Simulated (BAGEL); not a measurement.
# HF/cc-pVDZ (density fitting with qzvpp-jkfit) run of SiH3BrO2 (SMILES O[SiH](O)Br)

Aim: the energy change on altering one bond length of SiH3BrO2 at HF/cc-pVDZ (density fitting with qzvpp-jkfit), from 2 runs. 

Program for the calculation: BAGEL 1.2.2.

5 further runs of the same task are left out: 4 that didn't finish, 1 set aside as unsound or not needed. Runs told in other sessions of the task aren't counted.

## Step 1: Starting point

SiH3BrO2 has 7 atoms, charge 0, and is taken as a singlet. SMILES: `O[SiH](O)Br`. The shape is that of a PBE0-D4/def2-TZVP optimisation. This is one conformer, not always the lowest.

Bond lengths: O1–Si2 1.621 Å, Si2–O3 1.631 Å, Si2–Br4 2.230 Å, O1–H5 0.959 Å, Si2–H6 1.469 Å, O3–H7 0.958 Å. Angles: O1–Si2–O3 109.9°, O1–Si2–Br4 111.9°, O3–Si2–Br4 107.4°, O1–Si2–H6 106.2°, O3–Si2–H6 113.6°, Br4–Si2–H6 107.9°, Si2–O1–H5 118.6°, Si2–O3–H7 117.9°.

## Step 2: A single-point energy at HF/cc-pVDZ (density fitting with qzvpp-jkfit)

Input file input.json:

```json
{ "bagel": [

{
  "title": "molecule",
  "basis": "cc-pvdz.json",
  "df_basis": "qzvpp-jkfit",
  "angstrom": true,
  "geometry": [
    { "atom": "O", "xyz": [       0.103900,       1.557700,      -0.261800 ] },
    { "atom": "Si", "xyz": [       0.123700,       0.058100,       0.354300 ] },
    { "atom": "O", "xyz": [       0.760300,      -0.978400,      -0.731700 ] },
    { "atom": "Br", "xyz": [      -1.927700,      -0.665500,       0.845400 ] },
    { "atom": "H", "xyz": [      -0.311100,       1.697600,      -1.115000 ] },
    { "atom": "H", "xyz": [       0.886100,       0.139000,       1.607900 ] },
    { "atom": "H", "xyz": [       0.426000,      -1.876500,      -0.744900 ] }
  ]
},

{ "title": "hf" },

{ "title": "print", "file": "orbitals.molden", "orbitals": true }

]}
```

The basis set cc-pVDZ is read from a file made from the Basis Set Exchange's data (not shown).

Launch:

```bash
$ BAGEL_NUM_THREADS=1 BAGEL input.json > input.out
```

The program printed:

```text
* using 1 threads per process

  ===============================================================
  ===============================================================

  *** Geometry ***

  { "atom" : "O", "xyz" : [      0.196343,      2.943626,     -0.494730 ] },
  { "atom" : "Si", "xyz" : [      0.233759,      0.109793,      0.669530 ] },
  { "atom" : "O", "xyz" : [      1.436759,     -1.848908,     -1.382713 ] },
  { "atom" : "Br", "xyz" : [     -3.642825,     -1.257613,      1.597574 ] },
  { "atom" : "H", "xyz" : [     -0.587894,      3.207999,     -2.107045 ] },
  { "atom" : "H", "xyz" : [      1.674486,      0.262672,      3.038491 ] },
  { "atom" : "H", "xyz" : [      0.805023,     -3.546071,     -1.407657 ] },

  Number of auxiliary basis functions:      602

  Since a DF basis is specified, we compute 2- and 3-index integrals:
    o Being stored without compression. Storage requirement is 0.037 GB

  Number of basis functions:       88
  Number of electrons      :       68

    * METHOD: MOLECULE                             0.41

  *** RHF ***

  === Nuclear Repulsion ===
   339.8016654385

      * DIIS with orbital gradients will be used.

  === RHF iteration (cc-pvdz.json) ===
      0      -3012.64602403          0.01740737           0.14
      1      -3012.82355509          0.01226234           0.13
      2      -3012.93620746          0.00105222           0.13
      3      -3012.93740280          0.00021223           0.13
      4      -3012.93745142          0.00006306           0.13
      5      -3012.93745574          0.00001627           0.13
      6      -3012.93745609          0.00000705           0.14
      7      -3012.93745615          0.00000226           0.13
      8      -3012.93745616          0.00000062           0.13
      9      -3012.93745616          0.00000016           0.13
     10      -3012.93745616          0.00000005           0.13
     11      -3012.93745616          0.00000002           0.13
     12      -3012.93745616          0.00000001           0.14
    * SCF iteration converged.

    * Permanent dipole moment:
           (   -0.010599,     0.365728,     0.444632) a.u.

    * METHOD: HF                                   2.01

    * METHOD: PRINT                                0.02

  ===============================================================
```

Run time: 2.6 s. Hardware: 1 thread of Arm Neoverse V1, shared host; peak memory 0.16 GiB.

## Step 3: The distorted shape at the same level

Input file hf.json:

```json
{ "bagel": [

{
  "title": "molecule",
  "basis": "cc-pvdz.json",
  "df_basis": "qzvpp-jkfit",
  "angstrom": true,
  "geometry": [
    { "atom": "O", "xyz": [    0.154062,    1.692462,   -0.259819 ] },
    { "atom": "Si", "xyz": [    0.173862,    0.192862,    0.356281 ] },
    { "atom": "O", "xyz": [    0.810462,   -0.843638,   -0.729719 ] },
    { "atom": "Br", "xyz": [   -1.877538,   -0.530738,    0.847381 ] },
    { "atom": "H", "xyz": [   -0.260938,    1.832362,   -1.113019 ] },
    { "atom": "H", "xyz": [    0.936262,    0.273762,    1.609881 ] },
    { "atom": "H", "xyz": [    0.426000,   -1.876500,   -0.744900 ] }
  ]
},
{ "title": "hf" },
{ "title": "print", "file": "orbitals.molden", "orbitals": true }

]}
```

The basis set cc-pVDZ is read from a file made from the Basis Set Exchange's data (not shown).

Launch:

```bash
$ BAGEL_NUM_THREADS=1 BAGEL hf.json > hf.out
```

The program printed:

```text
* using 1 threads per process

  ===============================================================
  ===============================================================

  *** Geometry ***

  { "atom" : "O", "xyz" : [      0.291135,      3.198290,     -0.490987 ] },
  { "atom" : "Si", "xyz" : [      0.328552,      0.364456,      0.673274 ] },
  { "atom" : "O", "xyz" : [      1.531551,     -1.594245,     -1.378969 ] },
  { "atom" : "Br", "xyz" : [     -3.548033,     -1.002949,      1.601318 ] },
  { "atom" : "H", "xyz" : [     -0.493101,      3.462662,     -2.103301 ] },
  { "atom" : "H", "xyz" : [      1.769279,      0.517335,      3.042234 ] },
  { "atom" : "H", "xyz" : [      0.805023,     -3.546071,     -1.407657 ] },

  Number of auxiliary basis functions:      602

  Since a DF basis is specified, we compute 2- and 3-index integrals:
    o Being stored without compression. Storage requirement is 0.037 GB

  Number of basis functions:       88
  Number of electrons      :       68

    * METHOD: MOLECULE                             0.42

  *** RHF ***

  === Nuclear Repulsion ===
   338.9787186438

      * DIIS with orbital gradients will be used.

  === RHF iteration (cc-pvdz.json) ===
      0      -3012.62012634          0.01746005           0.14
      1      -3012.79311298          0.01266766           0.13
      2      -3012.91667551          0.00109934           0.14
      3      -3012.91802319          0.00029849           0.14
      4      -3012.91811245          0.00012478           0.14
      5      -3012.91812657          0.00003571           0.14
      6      -3012.91812815          0.00001314           0.14
      7      -3012.91812840          0.00000233           0.13
      8      -3012.91812841          0.00000062           0.13
      9      -3012.91812841          0.00000024           0.14
     10      -3012.91812841          0.00000007           0.13
     11      -3012.91812841          0.00000002           0.14
     12      -3012.91812841          0.00000001           0.13
    * SCF iteration converged.

    * Permanent dipole moment:
           (    0.002778,     0.456290,     0.462166) a.u.

    * METHOD: HF                                   2.08

    * METHOD: PRINT                                0.02

  ===============================================================
```

Run time: 2.6 s. Hardware: 1 thread of Arm Neoverse V1, shared host; peak memory 0.16 GiB.

## Step 4: Outcome

At HF/cc-pVDZ (density fitting with qzvpp-jkfit):

| quantity | value |
| --- | --- |
| first shape: total energy | -3012.93746 Eh |
| first shape: dipole moment | 1.46 D |
| first shape: HOMO energy | -11.55 eV |
| first shape: LUMO energy | 4.58 eV |
| first shape: HOMO–LUMO gap | 16.13 eV |
| distorted shape: total energy | -3012.91813 Eh |
| distorted shape: dipole moment | 1.65 D |
| distorted shape: HOMO energy | -11.51 eV |
| distorted shape: LUMO energy | 3.94 eV |
| distorted shape: HOMO–LUMO gap | 15.45 eV |
| energy change with the O3–H7 bond stretched from 0.958 to 1.102 Å | 0.526 eV |

With the O3–H7 bond stretched from 0.958 to 1.102 Å the energy rises by 0.53 eV (50.7 kJ/mol). The first shape isn't relaxed at this level, so the change isn't measured from a minimum.
